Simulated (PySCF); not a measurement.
# [TcCl3]+: structure of the quartet

The task is one start of a wider search on [TcCl3]+: the quartet, built as trigonal pyramidal. It is relaxed, tested by its Hessian and followed downhill if it is a saddle.

Computed with PySCF 2.14.0. Level: PBE, basis Tc def2-SVP with ECP28, Cl def2-SVP, scalar-relativistic core potentials, no spin–orbit coupling, density fitting.

### Step 1. Where the work starts

4 atoms, charge 1, spin multiplicity 4.

Bond lengths: Tc1–Cl2 2.225 Å, Tc1–Cl3 2.225 Å, Tc1–Cl4 2.225 Å. Angles: Cl2–Tc1–Cl3 99.8°, Cl2–Tc1–Cl4 99.8°, Cl3–Tc1–Cl4 99.8°.

Z-matrix (Å, degrees; charge 1 multiplicity 4):
```
Tc
Cl 1 2.2246
Cl 1 2.2246 2 99.75
Cl 1 2.2246 2 99.75 3 -101.77
```

### Step 2. Finding the electronic state

The steps below are one call of a driver around PySCF. For each, scf.py gives the equivalent set-up of the SCF; relaxations use the driver's own optimiser. After this first run the driver tries any further starts and a stability analysis.

scf.py reads:

```python
from pyscf import gto, scf, dft
mol = gto.M(atom='''
Tc     0.000000     0.000000     0.000000
Cl     1.964200     0.000000     1.044400
Cl    -0.982100     1.701100     1.044400
Cl    -0.982100    -1.701100     1.044400''',
    basis={'Tc': 'def2-SVP', 'Cl': 'def2-SVP'},
    ecp={'Tc': 'def2-SVP'},
    charge=1, spin=3)
mf = dft.UKS(mol, xc='PBE')
mf.grids.atom_grid = (50, 194)
aux = {'Tc': 'def2-universal-JKFIT', 'Cl': 'def2-universal-JKFIT'}
mf = mf.density_fit(auxbasis=aux)
mf.conv_tol = 1e-08
mf.diis_space = 10
mf.max_cycle = 60
mf.init_guess = 'minao'
mf.verbose = 4
mf.kernel()
```

Started as:

```sh
> OMP_NUM_THREADS=2 python axn.py task.json out
```

The log of the run:

```text
init E= -1452.31391986283
[... the frontier-level lines of each cycle are left out ...]
cycle= 1 E= -1460.16107629335  delta_E= -7.85  |g|= 0.28  |ddm|=  2.4
cycle= 2 E= -1459.17995537276  delta_E= 0.981  |g|= 1.46  |ddm|= 1.28
cycle= 3 E= -1460.17273738114  delta_E= -0.993  |g|= 0.253  |ddm|= 1.19
cycle= 4 E= -1460.20168776106  delta_E= -0.029  |g|= 0.0853  |ddm|= 0.285
cycle= 5 E= -1460.20552933022  delta_E= -0.00384  |g|= 0.00899  |ddm|= 0.0697
cycle= 6 E= -1460.20557637722  delta_E= -4.7e-05  |g|= 0.00446  |ddm|= 0.015
cycle= 7 E= -1460.20559009627  delta_E= -1.37e-05  |g|= 0.00151  |ddm|= 0.00703
cycle= 8 E= -1460.20558966776  delta_E= 4.29e-07  |g|= 0.00173  |ddm|= 0.00411
cycle= 9 E= -1460.20559196366  delta_E= -2.3e-06  |g|= 0.0003  |ddm|= 0.00291
cycle= 10 E= -1460.20559203495  delta_E= -7.13e-08  |g|= 9.53e-05  |ddm|= 0.000609
cycle= 11 E= -1460.20559204036  delta_E= -5.41e-09  |g|= 7.78e-06  |ddm|= 0.000117
Extra cycle  E= -1460.20559204035  delta_E= 1.21e-11  |g|= 1.02e-05  |ddm|= 2.39e-05
converged SCF energy = -1460.20559204035  <S^2> = 3.7685425  2S+1 = 4.0092605
```

This step, with its further starts and checks, ran for 98 s (2 threads of Intel Xeon at 2.50GHz (Skylake/Cascade Lake), shared host).

The starts that the driver tried:

```csv
start,energy (Eh)
the minimal-basis guess,-1460.205592
a thermally smeared density,-1460.205592
```

No lower solution of this spin turned up from the other starts or in the test of internal stability.

### Step 3. Relaxing the quartet from the trigonal pyramidal start

The program finds C3v symmetry in the start, which this walk keeps.

scf.py, as its differences from that of step 2:

```diff
@@ -3,4 +3,4 @@
-Tc     0.000000     0.000000     0.000000
-Cl     1.964200     0.000000     1.044400
-Cl    -0.982100     1.701100     1.044400
-Cl    -0.982100    -1.701100     1.044400''',
+Tc    -0.000000    -0.000000    -0.537571
+Cl     1.964231     0.000000     0.506829
+Cl    -0.982115     1.701074     0.506829
+Cl    -0.982115    -1.701074     0.506829''',
@@ -17 +16,0 @@
-mf.init_guess = 'minao'
```

Steps of the walk:

```csv
step,energy (Eh),change (kJ/mol),largest symmetric gradient (Eh/bohr)
0,-1460.205592,0.00,0.03915
1,-1460.212071,-17.01,0.01743
2,-1460.216070,-27.51,0.00676
3,-1460.219349,-36.12,0.00904
4,-1460.220514,-39.18,0.01359
5,-1460.221499,-41.76,0.00670
6,-1460.222260,-43.76,0.00325
7,-1460.222713,-44.95,0.00143
8,-1460.222810,-45.20,0.00125
9,-1460.222840,-45.28,0.00019
10,-1460.222843,-45.29,0.00015
11,-1460.222844,-45.29,0.00001
```

The walk took 2.3 min.

Geometry (Å) and forces (eV/Å) at some steps:

```
step 0
Tc   0.000   0.000  -0.538  -0.012   0.000   2.013
Cl   1.964   0.000   0.507  -0.487   0.000  -0.664
Cl  -0.982   1.701   0.507   0.249  -0.428  -0.674
Cl  -0.982  -1.701   0.507   0.249   0.428  -0.674
step 1
Tc   0.000   0.000  -0.436  -0.019   0.000   0.896
Cl   1.988   0.000   0.473   0.002   0.000  -0.305
Cl  -0.994   1.722   0.473   0.009  -0.017  -0.296
Cl  -0.994  -1.722   0.473   0.009   0.017  -0.296
step 6
Tc   0.000   0.000   0.061   0.007   0.000   0.167
Cl   2.165   0.000   0.307  -0.037   0.000  -0.063
Cl  -1.082   1.875   0.307   0.015  -0.045  -0.052
Cl  -1.082  -1.875   0.307   0.015   0.045  -0.052
step 11
Tc   0.000   0.000   0.245   0.006   0.000   0.000
Cl   2.177   0.000   0.246   0.000   0.000   0.000
Cl  -1.088   1.885   0.246  -0.003   0.000   0.000
Cl  -1.088  -1.885   0.246  -0.003   0.000   0.000
```

End point (D3h, 11 steps, 45.3 kJ/mol gained): Tc–Cl 2.177 Å (×3); Cl–Tc–Cl 120.0° (×3).

### Step 4. Vibrations and properties at this point

On the finer grid the gradient is checked again; gradients at displacements of ±0.02 bohr then give force constants and infrared intensities.

scf.py, as its differences from that of step 3:

```diff
@@ -3,4 +3,4 @@
-Tc    -0.000000    -0.000000    -0.537571
-Cl     1.964231     0.000000     0.506829
-Cl    -0.982115     1.701074     0.506829
-Cl    -0.982115    -1.701074     0.506829''',
+Tc     0.000000    -0.000000     0.000000
+Cl     2.176884     0.000000    -0.000000
+Cl    -1.088442     1.885237     0.000000
+Cl    -1.088442    -1.885237    -0.000000''',
@@ -11 +11 @@
-mf.grids.atom_grid = (50, 194)
+mf.grids.atom_grid = (75, 302)
@@ -14 +14 @@
-mf.conv_tol = 1e-08
+mf.conv_tol = 1e-10
```

This SCF starts from the last density.

SCF at the final geometry:

```text
init E= -1460.22290828191
[... the frontier-level lines of each cycle are left out ...]
cycle= 1 E= -1460.22290828189  delta_E= 1.36e-11  |g|= 6.76e-06  |ddm|= 6.74e-06
Extra cycle  E= -1460.22290828128  delta_E= 6.15e-10  |g|= 3.47e-05  |ddm|= 3.37e-05
converged SCF energy = -1460.22290828128  <S^2> = 3.7694839  2S+1 = 4.0097301
```

The whole step took 1.8 min.

Geometry: D3h; Tc–Cl 2.177 Å (×3); Cl–Tc–Cl 120.0° (×3).

Modes, for the most abundant isotopes:

```json
{"symmetry": "a2''", "ω (cm⁻¹)": "60", "IR (km/mol)": "2.1", "μ (u)": "52.41", "type": "bend"}
{"symmetry": "e'", "ω (cm⁻¹)": "104", "IR (km/mol)": "0.1", "μ (u)": "38.60", "type": "bend"}
{"symmetry": "a1'", "ω (cm⁻¹)": "400", "IR (km/mol)": "0.0", "μ (u)": "34.97", "type": "stretch"}
{"symmetry": "e'", "ω (cm⁻¹)": "477", "IR (km/mol)": "81.9", "μ (u)": "45.93", "type": "stretch"}
```

Every mode is real; the point is a minimum.

Constants and moments:

| Item | Value |
| --- | --- |
| Dipole moment about the centre of mass | 0.00 D |
| Highest occupied level | -12.56 eV |
| Lowest empty level | -11.04 eV |
| Rotational constants | 0.06782, 0.06782, 0.03391 cm⁻¹ |
| Zero-point energy | 9.7 kJ/mol |
| Principal polarisabilities | 34.7, 83.3, 83.3 bohr³ |
| Principal traceless quadrupole moments about the centre of mass | -7.63, 3.82, 3.82 D Å |
| Entropy at 298.15 K and 1 bar (electronic part: spin only) | 348.9 J/(mol K) |
| Heat capacity Cp at 298.15 K | 74.8 J/(mol K) |
| Enthalpy at 298.15 K above 0 K | 17.95 kJ/mol |
| Rotational symmetry number | 6 |
| Spin squared ⟨S²⟩ | 3.769 |

Charges (e) and bond orders:

| atom | Mulliken | Löwdin | polar tensor | spin (Mulliken) | Mayer order to Tc1 |
| --- | --- | --- | --- | --- | --- |
| Tc1 | 0.60 | -0.40 | 1.40 | 2.66 | – |
| Cl2,3,4 | 0.13 | 0.47 | -0.13 | 0.11 | 1.50 |

Mulliken populations on Tc1 (outside its core potential): s 2.42, p 6.47, d 5.50, f 0.02.

### Step 5. Results

| quantity | value |
| --- | --- |
| minimum | quartet, D3h |
| geometry | Tc–Cl 2.177 Å (×3); Cl–Tc–Cl 120.0° (×3) |
| wavenumbers (cm⁻¹) | 60 (a2''), 104 (e'), 400 (a1'), 477 (e') |
| dipole moment (centre of mass) | 0.00 D |
| highest occupied, lowest empty level (either spin) | -12.56, -11.04 eV |
| polar-tensor charge of Tc1 | +1.40 e |
| zero-point energy | 9.7 kJ/mol |
| entropy at 298.15 K | 348.9 J/(mol K) |
| ⟨S²⟩ | 3.769 |

The trigonal pyramidal start (C3v) ends in a minimum of D3h symmetry. In the infrared the band at 477 cm⁻¹ (e', stretch) leads. Most of the spin sits on Tc1 (Mulliken spin 2.66, against 3 for the whole molecule). Other starts or spin states, not run here, may lie lower. One determinant may miss the lowest occupation of an open d or f shell.

The search up to here took 5.7 min.
